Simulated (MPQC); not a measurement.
# One shape, several levels: GeHF (SMILES [F][GeH])

Aim: a comparison of 6 runs (HF/STO-3G, HF/3-21G, HF/def2-SVP, HF/aug-cc-pVDZ, UB88 exchange only/6-31G*, MP2/6-31G*) of GeHF. 

Program for the calculation: MPQC 2.3.1.

2 further runs of the same task are left out: 1 that didn't finish, 1 set aside as unsound or not needed.

**1. The molecule**

The species is GeHF (3 atoms), meant as a singlet with charge 0. As SMILES, `[F][GeH]`. The coordinates come from a PBE0-D4/def2-TZVP relaxation.

Bond lengths: F1–Ge2 1.757 Å, Ge2–H3 1.609 Å. Angles: F1–Ge2–H3 94.2°.

**2. Energy and gradient at HF/STO-3G (run 1)**

mol.in reads:

```
% FGeH
molecule<Molecule>: (
    symmetry = c1
    unit = angstrom
    { atoms geometry } = {
        F  [ 0.672100     1.012600     0.469700 ]
        Ge [ -0.657900     0.195200    -0.335600 ]
        H  [ -0.025200    -1.272700    -0.147400 ]
    }
)
basis<GaussianBasisSet>: (
    name = "STO-3G"
    molecule = $:molecule
    basisdir = "."
    puream = yes
)
mpqc: (
    checkpoint = no
    savestate = no
    restart = no
    do_energy = yes
    do_gradient = yes
    optimize = no
    mole<CLHF>: (
        molecule = $:molecule
        basis = $:basis
        total_charge = 0
        memory = 1000000000
        print_evals = yes
        maxiter = 120
        value_accuracy = 1e-08
        guess_wavefunction<CLHF>: (
            molecule = $:molecule
            total_charge = 0
            memory = 1000000000
            value_accuracy = 1e-3
            basis<GaussianBasisSet>: (
                name = "STO-3G"
                molecule = $:molecule
            )
        )
    )
)
```

The basis set STO-3G is read from a file made from the Basis Set Exchange's data (not shown).

Run with:

```console
mpqc mol.in > mol.out
```

Log:

```text
MPQC: Massively Parallel Quantum Chemistry
[...]
      CLSCF::init: total charge = 0
[...]
      nbasis = 24
[...]
      iter     1 energy = -2149.2746815190 delta = 5.63041e-01
[...]
  LUMO is    22   A =   0.179430
  total scf energy = -2150.3145450461
[...]
Value of the MolecularEnergy: -2150.3145450461
  Gradient of the MolecularEnergy:
      1    0.0406517627
      2    0.0285138823
      3    0.0249846937
      4   -0.0548545178
      5    0.0118574398
      6   -0.0284305298
      7    0.0142027551
      8   -0.0403713221
      9    0.0034458361
  Function Parameters:
    value_accuracy    = 9.270837e-09 (1.000000e-08) (computed)
[...]
      symmetry = c1
[...]
```

It took 0.22 s on 1 thread of Arm Neoverse V1, shared host.

**3. Energy and forces at HF/3-21G (run 2)**

mol.in reads:

```
% FGeH
molecule<Molecule>: (
  symmetry = c1
  unit = angstrom
  { atoms geometry } = {
    F  [ 0.672100       1.012600       0.469700 ]
    Ge [ -0.657900       0.195200      -0.335600 ]
    H  [ -0.025200      -1.272700      -0.147400 ]
  }
)
basis<GaussianBasisSet>: (
  name = "3-21G"
  molecule = $:molecule
  basisdir = "."
  puream = yes
)
mpqc: (
  checkpoint = no
  savestate = no
  restart = no
  do_energy = yes
  do_gradient = yes
  optimize = no
  mole<CLHF>: (
    molecule = $:molecule
    basis = $:basis
    total_charge = 0
    memory = 1000000000
    print_evals = yes
    maxiter = 120
    value_accuracy = 1e-08
    guess_wavefunction<CLHF>: (
      molecule = $:molecule
      total_charge = 0
      memory = 1000000000
      value_accuracy = 1e-3
      basis<GaussianBasisSet>: (
        name = "3-21G"
        molecule = $:molecule
      )
    )
  )
)
```

The basis set 3-21G is read from a file made from the Basis Set Exchange's data (not shown).

Run with:

```console
mpqc -o mol.out mol.in
```

Log:

```text
MPQC: Massively Parallel Quantum Chemistry
[...]
      CLSCF::init: total charge = 0
[...]
      nbasis = 34
[...]
      iter     1 energy = -2151.7667334129 delta = 4.21955e-01
[...]
  LUMO is    22   A =   0.015682
  total scf energy = -2164.8242252746
[...]
Value of the MolecularEnergy: -2164.8242252746
  Gradient of the MolecularEnergy:
      1    0.0268779810
      2    0.0133586543
      3    0.0159425990
      4   -0.0298142623
      5   -0.0131893683
      6   -0.0175132785
      7    0.0029362814
      8   -0.0001692860
      9    0.0015706796
  Function Parameters:
    value_accuracy    = 4.384281e-09 (1.000000e-08) (computed)
[...]
      symmetry = c1
[...]
```

It took 0.38 s on 1 thread of Arm Neoverse V1, shared host.

Runs 3 to 4 aren't shown in full; the table further down has their settings and results.

**4. The energy at UB88 exchange only/6-31G(d) (spherical functions) (run 5)**

run.in reads:

```
% FGeH
molecule<Molecule>: (
    symmetry = auto
    unit = angstrom
    { atoms geometry } = {
        F  [ 0.672100 1.012600 0.469700 ]
        Ge [ -0.657900 0.195200 -0.335600 ]
        H  [ -0.025200 -1.272700 -0.147400 ]
    }
)
basis<GaussianBasisSet>: (
    name = "6-31G*"
    molecule = $:molecule
    basisdir = "."
    puream = yes
)
mpqc: (
    checkpoint = no
    savestate = no
    restart = no
    do_energy = yes
    do_gradient = no
    optimize = no
    mole<UKS>: (
        molecule = $:molecule
        basis = $:basis
        total_charge = 0
        multiplicity = 1
        memory = 1000000000
        print_evals = yes
        maxiter = 73
        value_accuracy = 1e-05
        lindep_tol = 0.0001
        extrap<DIIS>: (
            n = 8
            start = 1
        )
        functional<StdDenFunctional>: ( name = "HFB" )
        integrator<RadialAngularIntegrator>: ( grid = medium )
        guess_wavefunction<UHF>: (
            molecule = $:molecule
            total_charge = 0
            multiplicity = 1
            memory = 1000000000
            value_accuracy = 1e-3
            basis<GaussianBasisSet>: (
                name = "STO-3G"
                molecule = $:molecule
            )
        )
    )
)
```

The basis set 6-31G* is read from a file made from the Basis Set Exchange's data (not shown).

Run with:

```console
mpqc -o run.out run.in
```

Log:

```text
MPQC: Massively Parallel Quantum Chemistry
[...]
      USCF::init: total charge = 0
[...]
      iter     1 energy = -2149.2747617348 delta = 5.63416e-01
[...]
  WARNING: BeckeIntegrationWeight usually uses the atomic maximum
           probability radius, however this is not available for
[...]
  Integrated electron density error = 0.003463658395
  iter     1 energy = -2172.8417498443 delta = 2.64231e-01
[...]
  Integrated electron density error = -0.000616766604
  iter     7 energy = -2175.3043946858 delta = 3.32327e-04
  Integrated electron density error = -0.000615424304
  iter     8 energy = -2175.3044077617 delta = 1.54093e-04
  Integrated electron density error = -0.000615172939
  iter     9 energy = -2175.3044093411 delta = 5.91270e-05
  Integrated electron density error = -0.000615068519
  iter    10 energy = -2175.3044098765 delta = 3.62967e-05
[...]
  <S^2>      = -0.000000
  total scf energy = -2175.3044098765
Value of the MolecularEnergy: -2175.3044098765
[...]
        symmetry = cs
[...]
        nbasis = 48
[...]
      nalpha = 21
      nbeta = 21
[...]
```

Wall time 3.3 s (1 thread of Arm Neoverse V1, shared host).

**5. Energy and gradient at MP2/6-31G(d) (spherical functions) (run 6)**

job.in reads:

```
% FGeH
molecule<Molecule>: (
    symmetry = c1
    unit = angstrom
    { atoms geometry } = {
        F  [ 0.672100 1.012600 0.469700 ]
        Ge [ -0.657900 0.195200 -0.335600 ]
        H  [ -0.025200 -1.272700 -0.147400 ]
    }
)
basis<GaussianBasisSet>: (
    name = "6-31G*"
    molecule = $:molecule
    basisdir = "."
    puream = yes
)
mpqc: (
    checkpoint = no
    savestate = no
    restart = no
    do_energy = yes
    do_gradient = yes
    optimize = no
    mole<MBPT2>: (
        molecule = $:molecule
        basis = $:basis
        memory = 1000000000
        method = mp
        nfzc = 10
        reference<CLHF>: (
            molecule = $:molecule
            basis = $:basis
            total_charge = 0
            memory = 1000000000
            print_evals = yes
            maxiter = 120
            value_accuracy = 1e-08
            guess_wavefunction<ExtendedHuckelWfn>: (
                molecule = $:molecule
                total_charge = 0
                multiplicity = 1
                basis<GaussianBasisSet>: (
                    name = "STO-3G"
                    molecule = $:molecule
                )
            )
        )
    )
)
```

The basis set 6-31G* is read from a file made from the Basis Set Exchange's data (not shown).

Run with:

```console
mpqc job.in > job.out
```

Log:

```text
MPQC: Massively Parallel Quantum Chemistry
[...]
  CLSCF::init: total charge = 0
[...]
  nbasis = 48
[...]
  iter     1 energy = -2011.2872865799 delta = 2.43924e-01
[...]
  LUMO is    22   A =   0.011181
  total scf energy = -2175.0945218629
[...]
  MP2 correlation energy [au]:         -0.408262195707
  MP2 energy [au]:                   -2175.502784058655
[...]
Value of the MolecularEnergy: -2175.5027840587
  Gradient of the MolecularEnergy:
      1    0.0004878525
      2   -0.0014803468
      3    0.0001085341
      4   -0.0019071063
      5    0.0010310209
      6   -0.0009234838
      7    0.0014192538
      8    0.0004493259
      9    0.0008149497
[...]
        symmetry = c1
[...]
```

Wall time 6.6 s (1 thread of Arm Neoverse V1, shared host); peak memory 0.15 GiB.

**6. Overview of the runs**

```
run                                            level  starting guess      task   energy (Eh)  HOMO energy (eV)  LUMO energy (eV)  HOMO–LUMO gap (eV)  wall time
  1                                        HF/STO-3G          STO-3G  gradient  -2150.314545             -6.48              4.88               11.36     0.22 s
  2                                         HF/3-21G           3-21G  gradient  -2164.824225             -9.48              0.43                9.90     0.38 s
  3                                      HF/def2-SVP          STO-3G  gradient  -2175.041626             -9.78              0.34               10.12      1.8 s
  4                                   HF/aug-cc-pVDZ          STO-3G  gradient  -2175.375173             -9.84             -0.08                9.76       21 s
  5  UB88 exchange only/6-31G* (spherical functions)          STO-3G    energy  -2175.304410                 –                 –                   –      3.3 s
  6                 MP2/6-31G* (spherical functions)   huckel STO-3G  gradient  -2175.502784             -9.72              0.30               10.02      6.6 s
```

**7. Results**

| quantity | value |
| --- | --- |
| run 6: total energy | -2175.50278 Eh |
| run 6: HOMO energy (Hartree–Fock orbitals) | -9.72 eV |
| run 6: LUMO energy (Hartree–Fock orbitals) | 0.30 eV |
| run 6: HOMO–LUMO gap (Hartree–Fock orbitals) | 10.02 eV |
| run 6: correlation energy (10 core orbitals frozen) | -408.3 mEh |
| run 6: largest force on an atom | 0.121 eV/Å |

**Reading.** Over runs 1, 2, 3, 4 the HOMO–LUMO gap runs from 9.76 eV (HF/aug-cc-pVDZ) to 11.36 eV (HF/STO-3G). In run 1 the basis is minimal, so the values are rough. All runs together took 34 s, the longest 21 s.
